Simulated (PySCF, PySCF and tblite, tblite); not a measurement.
# C₇H₈ClNO: conformers and averaged spectra

Aim: find the conformers of C₇H₈ClNO (`C=C(NC=O)[C@@H]1C/C1=C\Cl`), weigh them, and average their properties.

Computed with tblite 0.8.0 (tight binding) and PySCF 2.14.0 (DFT, with response routines of our own); each step states its level. Atoms count from 0 throughout.

## 1. The molecule as given

18 atoms, charge 0, multiplicity 1; geometry from: MMFF94s geometry.

Bonds of the start (Å): C0–C1 1.36, C0–H10 1.08, C0–H11 1.07, C1–C5 1.48, C1–N2 1.36, C3–H13 1.10, C3–O4 1.21, C5–C6 1.57, C5–C7 1.40, C5–H14 1.09, C6–C7 1.40, C6–H15 1.07, C6–H16 1.09, C7–C8 1.31, C8–Cl9 1.71, C8–H17 1.08, N2–C3 1.37, N2–H12 1.03.

## 2. GFN2-xTB relaxation, conformer 1

Job settings and geometry (Å):

```
{"job": {"xc": "GFN2-xTB", "basis": "xTB", "kind": "relax"}, "charge": 0, "multiplicity": 1}
C      2.089000    -0.137800     0.289000
C      0.802800     0.299400     0.287200
N      0.434300     1.488200    -0.267500
C      1.162500     2.424100    -0.959900
O      0.672300     3.445700    -1.391000
C     -0.275800    -0.467300     0.958700
C     -0.476900    -1.977200     0.562800
C     -1.356200    -0.943100     0.204900
C     -2.471100    -0.649600    -0.426500
Cl    -3.439200    -1.821900    -1.217000
H      2.339500    -1.076600     0.767000
H      2.898700     0.395100    -0.167400
H     -0.555900     1.755400    -0.183700
H      2.232400     2.177300    -1.077300
H     -0.477800    -0.179600     1.991400
H      0.113300    -2.409200    -0.216300
H     -0.811300    -2.661500     1.337000
H     -2.889400     0.344800    -0.503200
```

Command:

```
$ OMP_NUM_THREADS=1 python ens_run.py task.json out
```

One launch serves the whole session.

What it wrote:

```text
step      E/eV     max force
  0    -830.36283    4.591
  1    -830.45036    4.591
  2    -830.60300    0.884
  3    -830.62750    0.834
  4    -830.64399    0.301
  5    -830.65942    0.259
  6    -830.66682    0.243
  7    -830.67535    0.280
  8    -830.67982    0.256
  9    -830.68290    0.132
 10    -830.68476    0.100
 11    -830.68589    0.118
 12    -830.68699    0.087
 13    -830.68751    0.053
 14    -830.68785    0.045
 15    -830.68813    0.049
 16    -830.68840    0.050
 17    -830.68860    0.031
 18    -830.68860    0.031
 19    -830.68870    0.027
 20    -830.68889    0.041
 21    -830.68896    0.031
 22    -830.68907    0.055
 23    -830.68921    0.047
 24    -830.68931    0.035
 25    -830.68945    0.036
 26    -830.68960    0.042
 27    -830.68971    0.034
 28    -830.68983    0.025
 29    -830.68995    0.044
 30    -830.69008    0.034
 31    -830.69018    0.033
 32    -830.69026    0.026
 33    -830.69033    0.035
 34    -830.69043    0.031
 35    -830.69053    0.028
 36    -830.69060    0.020
 37    -830.69065    0.019
 38    -830.69070    0.022
 39    -830.69077    0.025
 40    -830.69085    0.031
 41    -830.69095    0.034
 42    -830.69106    0.028
 43    -830.69118    0.031
 44    -830.69130    0.029
 45    -830.69141    0.025
 46    -830.69149    0.024
 47    -830.69156    0.025
 48    -830.69163    0.024
 49    -830.69169    0.014
 50    -830.69173    0.015
 51    -830.69176    0.017
 52    -830.69181    0.026
 53    -830.69188    0.026
 54    -830.69194    0.017
 55    -830.69198    0.016
 56    -830.69201    0.015
 57    -830.69203    0.013
 58    -830.69205    0.010
 59    -830.69206    0.010
 60    -830.69208    0.013
 61    -830.69210    0.016
 62    -830.69213    0.016
 63    -830.69217    0.015
 64    -830.69221    0.016
 65    -830.69226    0.020
 66    -830.69232    0.023
 67    -830.69239    0.020
 68    -830.69244    0.015
 69    -830.69248    0.014
 70    -830.69252    0.017
 71    -830.69255    0.015
 72    -830.69257    0.014
 73    -830.69260    0.017
 74    -830.69265    0.018
 75    -830.69272    0.027
 76    -830.69284    0.032
 77    -830.69300    0.035
 78    -830.69319    0.033
 79    -830.69340    0.038
 80    -830.69359    0.039
 81    -830.69378    0.032
 82    -830.69396    0.037
 83    -830.69416    0.038
 84    -830.69440    0.047
 85    -830.69466    0.044
 86    -830.69490    0.035
 87    -830.69508    0.048
 88    -830.69522    0.046
 89    -830.69537    0.030
 90    -830.69550    0.034
 91    -830.69558    0.027
 92    -830.69571    0.029
 93    -830.69591    0.042
 94    -830.69613    0.049
 95    -830.69641    0.042
 96    -830.69661    0.043
 97    -830.69675    0.029
 98    -830.69692    0.031
 99    -830.69711    0.036
100    -830.69723    0.031
101    -830.69733    0.018
102    -830.69740    0.017
103    -830.69745    0.016
104    -830.69751    0.020
105    -830.69758    0.018
106    -830.69762    0.014
107    -830.69765    0.011
108    -830.69767    0.013
109    -830.69769    0.011
110    -830.69771    0.010
111    -830.69772    0.010
112    -830.69774    0.011
113    -830.69775    0.008
114    -830.69776    0.009
115    -830.69777    0.009
116    -830.69778    0.009
117    -830.69779    0.009
118    -830.69780    0.008
119    -830.69781    0.006
120    -830.69781    0.005
121    -830.69782    0.004
```

Run time: 1.1 s. Hardware: 1 thread of Intel Xeon 6975P-C, shared host.

Relaxing gained 0.335 eV and moved the atoms by 0.29 Å on average (rms).

GFN2-xTB relaxation, conformer 2:

Job settings and geometry (Å):

```
{"job": {"xc": "GFN2-xTB", "basis": "xTB", "kind": "relax"}, "charge": 0, "multiplicity": 1}
C     -0.471400    -0.407300     2.063300
C     -0.735700    -0.056500     0.778400
N     -1.965000    -0.400400     0.288300
C     -2.492900    -0.060000    -0.957700
O     -1.990000     0.605500    -1.827600
C      0.221000     0.662400    -0.072900
C      0.944400    -0.166100    -1.211200
C      1.610000     0.344700    -0.071400
C      2.756400     0.453500     0.553900
Cl     4.202200    -0.224000    -0.032400
H      0.464800    -0.162900     2.531700
H     -1.202800    -0.932800     2.684700
H     -2.591800    -0.928700     0.899900
H     -3.497800    -0.497100    -1.071900
H     -0.032600     1.702200    -0.290100
H      0.782500    -1.236300    -1.238700
H      1.109300     0.329900    -2.151000
H      2.880700     0.980100     1.486600
```

What it wrote:

```text
step      E/eV     max force
  0    -830.38024    2.949
  1    -830.50427    2.627
  2    -830.58412    0.949
  3    -830.60972    0.756
  4    -830.62610    0.373
  5    -830.63789    0.270
  6    -830.64438    0.214
  7    -830.65236    0.254
  8    -830.65602    0.192
  9    -830.65810    0.119
 10    -830.65949    0.090
 11    -830.66040    0.099
 12    -830.66131    0.063
 13    -830.66172    0.047
 14    -830.66203    0.047
 15    -830.66234    0.061
 16    -830.66269    0.057
 17    -830.66305    0.051
 18    -830.66342    0.048
 19    -830.66385    0.073
 20    -830.66436    0.085
 21    -830.66484    0.066
 22    -830.66520    0.039
 23    -830.66520    0.039
 24    -830.66534    0.032
 25    -830.66568    0.041
 26    -830.66576    0.040
 27    -830.66590    0.041
 28    -830.66608    0.042
 29    -830.66618    0.037
 30    -830.66634    0.038
 31    -830.66664    0.035
 32    -830.66684    0.036
 33    -830.66718    0.048
 34    -830.66756    0.061
 35    -830.66796    0.058
 36    -830.66828    0.071
 37    -830.66860    0.051
 38    -830.66918    0.065
 39    -830.66989    0.093
 40    -830.67079    0.097
 41    -830.67159    0.072
 42    -830.67235    0.089
 43    -830.67330    0.105
 44    -830.67443    0.095
 45    -830.67551    0.074
 46    -830.67634    0.066
 47    -830.67695    0.064
 48    -830.67752    0.075
 49    -830.67816    0.068
 50    -830.67891    0.071
 51    -830.67975    0.074
 52    -830.68062    0.069
 53    -830.68140    0.063
 54    -830.68198    0.063
 55    -830.68245    0.053
 56    -830.68288    0.054
 57    -830.68325    0.067
 58    -830.68353    0.062
 59    -830.68391    0.062
 60    -830.68450    0.063
 61    -830.68528    0.060
 62    -830.68589    0.062
 63    -830.68650    0.069
 64    -830.68700    0.054
 65    -830.68749    0.045
 66    -830.68795    0.046
 67    -830.68844    0.060
 68    -830.68906    0.067
 69    -830.68986    0.080
 70    -830.69084    0.089
 71    -830.69162    0.099
 72    -830.69249    0.059
 73    -830.69314    0.048
 74    -830.69401    0.050
 75    -830.69441    0.049
 76    -830.69520    0.049
 77    -830.69569    0.052
 78    -830.69612    0.047
 79    -830.69660    0.046
 80    -830.69711    0.052
 81    -830.69755    0.050
 82    -830.69787    0.054
 83    -830.69825    0.046
 84    -830.69863    0.038
 85    -830.69896    0.037
 86    -830.69917    0.028
 87    -830.69934    0.034
 88    -830.69949    0.033
 89    -830.69971    0.034
 90    -830.69988    0.033
 91    -830.70015    0.047
 92    -830.70048    0.063
 93    -830.70085    0.053
 94    -830.70112    0.032
 95    -830.70123    0.036
 96    -830.70137    0.031
 97    -830.70150    0.038
 98    -830.70164    0.033
 99    -830.70172    0.023
100    -830.70180    0.020
101    -830.70189    0.048
102    -830.70196    0.020
103    -830.70202    0.012
104    -830.70206    0.013
105    -830.70210    0.015
106    -830.70215    0.018
107    -830.70222    0.017
108    -830.70230    0.018
109    -830.70239    0.019
110    -830.70246    0.025
111    -830.70256    0.027
112    -830.70269    0.024
113    -830.70283    0.023
114    -830.70292    0.021
115    -830.70299    0.022
116    -830.70306    0.028
117    -830.70315    0.024
118    -830.70326    0.027
119    -830.70340    0.031
120    -830.70352    0.041
121    -830.70371    0.051
122    -830.70392    0.043
123    -830.70411    0.025
124    -830.70422    0.021
125    -830.70430    0.022
126    -830.70436    0.019
127    -830.70446    0.018
128    -830.70453    0.019
129    -830.70460    0.019
130    -830.70466    0.018
131    -830.70472    0.020
132    -830.70479    0.023
133    -830.70489    0.026
134    -830.70500    0.032
135    -830.70511    0.031
136    -830.70520    0.023
137    -830.70527    0.021
138    -830.70534    0.019
139    -830.70541    0.024
140    -830.70547    0.018
141    -830.70550    0.017
142    -830.70553    0.013
143    -830.70556    0.012
144    -830.70558    0.013
145    -830.70560    0.009
146    -830.70561    0.010
147    -830.70562    0.008
148    -830.70563    0.009
149    -830.70563    0.009
150    -830.70565    0.011
151    -830.70567    0.013
152    -830.70569    0.013
153    -830.70572    0.010
154    -830.70574    0.009
155    -830.70575    0.008
156    -830.70576    0.008
157    -830.70577    0.006
158    -830.70577    0.005
159    -830.70578    0.007
160    -830.70578    0.007
161    -830.70579    0.007
162    -830.70580    0.007
163    -830.70580    0.009
164    -830.70581    0.007
165    -830.70582    0.008
166    -830.70583    0.006
167    -830.70583    0.005
168    -830.70584    0.005
169    -830.70584    0.005
170    -830.70585    0.005
171    -830.70585    0.005
172    -830.70585    0.004
173    -830.70585    0.003
```

Wall time 1.5 s (1 thread of Intel Xeon 6975P-C, shared host).

The energy fell by 0.326 eV, and the atoms moved 0.79 Å (root mean square).

## 3. GFN2-xTB relaxation, conformer 3

Job settings and geometry (Å):

```
{"job": {"xc": "GFN2-xTB", "basis": "xTB", "kind": "relax"}, "charge": 0, "multiplicity": 1}
C     -1.164800     1.810100    -0.685100
C     -0.880600     0.655600    -0.084500
N     -1.810000    -0.359400    -0.163400
C     -1.804600    -1.575400     0.449800
O     -0.979000    -2.038400     1.243500
C      0.356600     0.440000     0.699600
C      1.712300     1.113700     0.215300
C      1.443000    -0.260000     0.114200
C      1.892300    -1.440700    -0.272300
Cl     3.422200    -1.654000    -0.984200
H     -0.499700     2.658500    -0.632900
H     -2.094600     1.964200    -1.239300
H     -2.636800    -0.168200    -0.732000
H     -2.690800    -2.170300     0.172700
H      0.224600     0.322400     1.773200
H      1.741900     1.663800    -0.696700
H      2.427400     1.410600     0.977600
H      1.331800    -2.366100    -0.167300
```

What it wrote:

```text
step      E/eV     max force
  0    -830.35617    4.438
  1    -830.43920    4.306
  2    -830.59840    0.774
  3    -830.62025    0.494
  4    -830.63819    0.336
  5    -830.64808    0.326
  6    -830.65443    0.259
  7    -830.66296    0.229
  8    -830.66686    0.169
  9    -830.67015    0.167
 10    -830.67212    0.112
 11    -830.67356    0.121
 12    -830.67484    0.095
 13    -830.67578    0.091
 14    -830.67657    0.071
 15    -830.67733    0.075
 16    -830.67803    0.062
 17    -830.67862    0.051
 18    -830.67914    0.053
 19    -830.67967    0.079
 20    -830.68014    0.069
 21    -830.68044    0.040
 22    -830.68044    0.040
 23    -830.68055    0.032
 24    -830.68072    0.036
 25    -830.68079    0.043
 26    -830.68088    0.037
 27    -830.68103    0.027
 28    -830.68109    0.025
 29    -830.68119    0.029
 30    -830.68131    0.034
 31    -830.68137    0.029
 32    -830.68144    0.034
 33    -830.68151    0.029
 34    -830.68159    0.026
 35    -830.68163    0.016
 36    -830.68168    0.017
 37    -830.68173    0.024
 38    -830.68179    0.028
 39    -830.68186    0.026
 40    -830.68192    0.019
 41    -830.68199    0.022
 42    -830.68206    0.025
 43    -830.68212    0.021
 44    -830.68216    0.012
 45    -830.68219    0.011
 46    -830.68221    0.011
 47    -830.68223    0.013
 48    -830.68225    0.014
 49    -830.68227    0.014
 50    -830.68230    0.017
 51    -830.68233    0.020
 52    -830.68238    0.020
 53    -830.68243    0.020
 54    -830.68249    0.019
 55    -830.68254    0.018
 56    -830.68260    0.018
 57    -830.68265    0.016
 58    -830.68269    0.016
 59    -830.68274    0.018
 60    -830.68279    0.023
 61    -830.68283    0.017
 62    -830.68286    0.011
 63    -830.68289    0.012
 64    -830.68292    0.019
 65    -830.68295    0.025
 66    -830.68300    0.020
 67    -830.68305    0.019
 68    -830.68309    0.020
 69    -830.68314    0.020
 70    -830.68319    0.022
 71    -830.68323    0.014
 72    -830.68326    0.011
 73    -830.68329    0.014
 74    -830.68331    0.014
 75    -830.68333    0.011
 76    -830.68334    0.010
 77    -830.68335    0.010
 78    -830.68337    0.010
 79    -830.68338    0.010
 80    -830.68339    0.012
 81    -830.68340    0.011
 82    -830.68342    0.012
 83    -830.68344    0.011
 84    -830.68346    0.011
 85    -830.68349    0.015
 86    -830.68352    0.017
 87    -830.68357    0.018
 88    -830.68361    0.014
 89    -830.68364    0.012
 90    -830.68366    0.011
 91    -830.68368    0.013
 92    -830.68370    0.016
 93    -830.68371    0.008
 94    -830.68372    0.008
 95    -830.68373    0.008
 96    -830.68374    0.010
 97    -830.68375    0.011
 98    -830.68375    0.005
 99    -830.68376    0.005
100    -830.68376    0.004
101    -830.68376    0.004
```

It took 0.85 s on 1 thread of Intel Xeon 6975P-C, shared host.

Gain 0.328 eV; displacement 0.11 Å root mean square.

**GFN2-xTB relaxation, conformer 4**

Job settings and geometry (Å):

```
{"job": {"xc": "GFN2-xTB", "basis": "xTB", "kind": "relax"}, "charge": 0, "multiplicity": 1}
C      0.760600     1.323200     0.928200
C      0.669700     0.152000     0.280500
N      1.725000    -0.368800    -0.459300
C      2.950600     0.189400    -0.740600
O      3.421900     1.246100    -0.359000
C     -0.524500    -0.719100     0.381800
C     -1.163800    -1.268300    -0.950400
C     -1.744700    -0.265600    -0.143900
C     -2.769200     0.536100     0.003800
Cl    -4.082100     0.597100    -1.099300
H     -0.077700     1.688000     1.528500
H      1.617500     1.968700     0.889500
H      1.541900    -1.272100    -0.868900
H      3.541800    -0.500400    -1.375500
H     -0.576100    -1.336200     1.269900
H     -0.783800    -0.947000    -1.892400
H     -1.627700    -2.244300    -0.918600
H     -2.888100     1.227600     0.824400
```

What it wrote:

```text
step      E/eV     max force
  0    -830.31417    4.020
  1    -830.41004    3.685
  2    -830.52465    0.900
  3    -830.54790    0.481
  4    -830.56511    0.329
  5    -830.57915    0.266
  6    -830.58592    0.228
  7    -830.59378    0.261
  8    -830.59867    0.167
  9    -830.60151    0.122
 10    -830.60287    0.108
 11    -830.60399    0.102
 12    -830.60463    0.051
 13    -830.60498    0.043
 14    -830.60521    0.041
 15    -830.60542    0.044
 16    -830.60557    0.033
 17    -830.60557    0.033
 18    -830.60563    0.030
 19    -830.60573    0.038
 20    -830.60578    0.038
 21    -830.60585    0.036
 22    -830.60595    0.024
 23    -830.60599    0.026
 24    -830.60607    0.025
 25    -830.60614    0.020
 26    -830.60619    0.015
 27    -830.60623    0.018
 28    -830.60627    0.026
 29    -830.60632    0.020
 30    -830.60636    0.015
 31    -830.60641    0.022
 32    -830.60647    0.033
 33    -830.60654    0.031
 34    -830.60661    0.023
 35    -830.60667    0.016
 36    -830.60671    0.017
 37    -830.60676    0.025
 38    -830.60683    0.026
 39    -830.60693    0.028
 40    -830.60705    0.033
 41    -830.60717    0.028
 42    -830.60728    0.027
 43    -830.60739    0.029
 44    -830.60749    0.027
 45    -830.60759    0.031
 46    -830.60770    0.029
 47    -830.60784    0.031
 48    -830.60803    0.036
 49    -830.60824    0.040
 50    -830.60849    0.042
 51    -830.60880    0.051
 52    -830.60915    0.057
 53    -830.60948    0.049
 54    -830.60974    0.029
 55    -830.60993    0.032
 56    -830.61013    0.037
 57    -830.61037    0.049
 58    -830.61062    0.050
 59    -830.61089    0.046
 60    -830.61122    0.055
 61    -830.61162    0.110
 62    -830.61223    0.090
 63    -830.61318    0.058
 64    -830.61379    0.051
 65    -830.61410    0.079
 66    -830.61453    0.052
 67    -830.61500    0.057
 68    -830.61567    0.078
 69    -830.61626    0.064
 70    -830.61709    0.087
 71    -830.61776    0.082
 72    -830.61901    0.083
 73    -830.62013    0.061
 74    -830.62077    0.093
 75    -830.62120    0.057
 76    -830.62170    0.110
 77    -830.62245    0.063
 78    -830.62321    0.044
 79    -830.62358    0.053
 80    -830.62410    0.052
 81    -830.62461    0.055
 82    -830.62522    0.050
 83    -830.62561    0.049
 84    -830.62609    0.047
 85    -830.62662    0.067
 86    -830.62750    0.078
 87    -830.62826    0.086
 88    -830.62882    0.060
 89    -830.62912    0.067
 90    -830.62942    0.041
 91    -830.62963    0.034
 92    -830.62994    0.049
 93    -830.63032    0.041
 94    -830.63078    0.043
 95    -830.63120    0.041
 96    -830.63154    0.050
 97    -830.63195    0.063
 98    -830.63231    0.063
 99    -830.63299    0.071
100    -830.63355    0.054
101    -830.63412    0.050
102    -830.63469    0.055
103    -830.63556    0.067
104    -830.63645    0.073
105    -830.63721    0.071
106    -830.63707    0.167
107    -830.63864    0.058
108    -830.63932    0.047
109    -830.64017    0.054
110    -830.64057    0.069
111    -830.64093    0.050
112    -830.64120    0.048
113    -830.64154    0.043
114    -830.64189    0.039
115    -830.64220    0.030
116    -830.64239    0.032
117    -830.64270    0.034
118    -830.64295    0.037
119    -830.64313    0.031
120    -830.64325    0.030
121    -830.64336    0.028
122    -830.64348    0.028
123    -830.64360    0.031
124    -830.64369    0.027
125    -830.64376    0.021
126    -830.64384    0.019
127    -830.64390    0.019
128    -830.64396    0.020
129    -830.64400    0.016
130    -830.64404    0.012
131    -830.64407    0.013
132    -830.64410    0.015
133    -830.64413    0.017
134    -830.64418    0.018
135    -830.64423    0.023
136    -830.64431    0.028
137    -830.64439    0.030
138    -830.64447    0.024
139    -830.64452    0.017
140    -830.64456    0.016
141    -830.64458    0.012
142    -830.64461    0.011
143    -830.64464    0.011
144    -830.64468    0.016
145    -830.64471    0.016
146    -830.64476    0.016
147    -830.64481    0.018
148    -830.64489    0.020
149    -830.64499    0.021
150    -830.64507    0.025
151    -830.64514    0.027
152    -830.64520    0.025
153    -830.64525    0.021
154    -830.64532    0.012
155    -830.64535    0.016
156    -830.64539    0.025
157    -830.64542    0.017
158    -830.64546    0.014
159    -830.64549    0.012
160    -830.64551    0.009
161    -830.64552    0.007
162    -830.64553    0.007
163    -830.64554    0.008
164    -830.64555    0.009
165    -830.64556    0.007
166    -830.64557    0.008
167    -830.64558    0.006
168    -830.64558    0.005
169    -830.64559    0.006
170    -830.64559    0.005
171    -830.64560    0.005
172    -830.64560    0.005
173    -830.64561    0.003
```

Run time: 1.8 s. Hardware: 1 thread of Intel Xeon 6975P-C, shared host.

The energy fell by 0.331 eV, and the atoms moved 0.97 Å (root mean square).

[end of part 1 of 3]
